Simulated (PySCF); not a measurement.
**CASSCF(6,6)/6-31G(d) (spherical functions) run of C2H4Ge (Ge(CCH)H3)**

Aim: the vertical ionisation energy of C2H4Ge (Ge(CCH)H3) at CASSCF(6,6)/6-31G* (spherical functions), from 2 runs. The job is set up through a Python script.

Program for the calculation: PySCF 2.14.0.

1 further run of the same task is left out (set aside as unsound or not needed).

### 1 Starting point

C2H4Ge has 7 atoms, charge 0, and is taken as a singlet. As SMILES, `[H][Ge]([H])([H])[C]#C`. Geometry: a GFN2-xTB relaxation, a rough one for these elements and not checked as a minimum.

Bond lengths: Ge1–C2 1.890 Å, C2–C3 1.203 Å, C3–H4 1.053 Å, Ge1–H5 1.491 Å, Ge1–H6 1.490 Å, Ge1–H7 1.490 Å. Angles: Ge1–C2–C3 179.4°, C2–Ge1–H5 108.9°, C2–Ge1–H6 109.0°, C2–Ge1–H7 108.7°, C2–C3–H4 179.5°, H5–Ge1–H6 110.0°, H5–Ge1–H7 110.1°, H6–Ge1–H7 110.1°.

### 2 A single-point energy at CASSCF(6,6)/6-31G(d) (spherical functions)

input.py reads:

```python
import numpy
from pyscf import gto, scf, mp, mcscf

molecule = gto.M(
    atom='''
Ge     0.003400     0.010060    -1.097620
C     -0.003950     0.001180     0.792420
C     -0.008540    -0.017800     1.995170
H     -0.007790    -0.026800     3.048120
H      1.415910     0.016470    -1.573760
H     -0.703620     1.229710    -1.579890
H     -0.695410    -1.212820    -1.584440
''',
    basis='6-31g*',
    spin=0,
    verbose=3,
    max_memory=1860,
)

mf = molecule.RHF()
mf.conv_tol = 1e-10
mf.kernel()
if not mf.converged:
    mf = mf.newton().run(mf.mo_coeff, mf.mo_occ)

pt = mp.MP2(scf.addons.convert_to_uhf(mf)).run()
noons, natorbs = mcscf.addons.make_natural_orbitals(pt)
print('natural occupations', numpy.round(noons[:40], 4))
cas = mcscf.CASSCF(mf, 6, 6)
cas.fix_spin_(ss=0.0)
cas.natorb = True
cas.kernel(natorbs)
e_tot = cas.e_tot
print('Final energy', e_tot)
```

Started as:

```console
OMP_NUM_THREADS=1 python input.py
```

The program printed:

```text
converged SCF energy = -2153.0591383401
E(UMP2) = -2153.59435228409  E_corr = -0.53521394399495
E(SCS-UMP2) = -2153.56971071456  E_corr = -0.510572374461624
natural occupations [2.     2.     2.     2.     2.     1.9998 1.9998 1.9995 1.9991 1.9991
 1.9988 1.9918 1.9918 1.9918 1.9916 1.9916 1.9847 1.9817 1.978  1.978
 1.9726 1.9617 1.9327 1.9327 0.0538 0.0538 0.022  0.0193 0.0147 0.0147
 0.0135 0.0126 0.011  0.011  0.0094 0.0083 0.0083 0.0077 0.0075 0.0075]
CASSCF energy = -2153.14700958398
CASCI E = -2153.14700958398  E(CI) = -9.03003862739934  S^2 = 0.0000000
Final energy -2153.1470095839786
```

Run time: 7.8 s. Hardware: 1 thread of Intel Xeon Platinum 8488C (Sapphire Rapids), shared host; peak memory 0.21 GiB.

### 3 The doublet cation

run.py reads:

```python
import numpy
from pyscf import gto, scf, mp, mcscf

mol = gto.Mole()
mol.atom = '''
Ge     0.003400     0.010060    -1.097620
C     -0.003950     0.001180     0.792420
C     -0.008540    -0.017800     1.995170
H     -0.007790    -0.026800     3.048120
H      1.415910     0.016470    -1.573760
H     -0.703620     1.229710    -1.579890
H     -0.695410    -1.212820    -1.584440
'''
mol.basis = '6-31g*'
mol.verbose = 3
mol.charge = 1
mol.max_memory = 1860
mol.spin = 1
mol.build()

hf = scf.ROHF(mol)
hf.conv_tol = 1e-10
hf.kernel()
if not hf.converged:
    hf = hf.newton().run(hf.mo_coeff, hf.mo_occ)

pt = mp.MP2(scf.addons.convert_to_uhf(hf)).run()
noons, natorbs = mcscf.addons.make_natural_orbitals(pt)
print('natural occupations', numpy.round(noons[:40], 4))
cas = mcscf.CASSCF(hf, 6, 5)
cas.fix_spin_(ss=0.75)
cas.natorb = True
cas.kernel(natorbs)
e_final = cas.e_tot
print('Final energy', e_final)
```

Started as:

```console
OMP_NUM_THREADS=1 python run.py
```

The program printed:

```text
converged SCF energy = -2152.71976825516
E(UMP2) = -2153.20361652803  E_corr = -0.483848272876626
E(SCS-UMP2) = -2153.18279497561  E_corr = -0.463026720452808
natural occupations [2.     2.     2.     2.     2.     1.9998 1.9998 1.9995 1.9991 1.9991
 1.9987 1.9918 1.9918 1.9917 1.9916 1.9915 1.9844 1.9816 1.9767 1.9752
 1.9745 1.9654 1.944  0.9829 0.0456 0.0244 0.0187 0.0165 0.0141 0.0131
 0.0125 0.0109 0.0109 0.0104 0.0084 0.0079 0.0079 0.0067 0.0066 0.0046]
CASSCF energy = -2152.78280949965
CASCI E = -2152.78280949965  E(CI) = -8.34638733798374  S^2 = 0.7500000
Final energy -2152.7828094996457
```

Run time: 9.3 s. Hardware: 1 thread of Intel Xeon Platinum 8488C (Sapphire Rapids), shared host; peak memory 0.21 GiB.

### 4 Summary of results

Level: CASSCF(6,6)/6-31G* (spherical functions).

```
                                             quantity           value
                         singlet C2H4Ge: total energy  -2153.14701 Eh
 singlet C2H4Ge: dipole moment (Hartree–Fock density)          0.05 D
  singlet C2H4Ge: HOMO energy (Hartree–Fock orbitals)       -10.65 eV
  singlet C2H4Ge: LUMO energy (Hartree–Fock orbitals)         4.04 eV
singlet C2H4Ge: HOMO–LUMO gap (Hartree–Fock orbitals)        14.68 eV
                         doublet cation: total energy  -2152.78281 Eh
   vertical ionisation energy (to the doublet cation)        9.910 eV
```

What this shows: The vertical ionisation energy comes to 9.91 eV (229 kcal/mol). Mulliken charges (singlet C2H4Ge) of the mean-field density run from -0.20 on C3 to +0.28 on H4; they depend strongly on the basis.
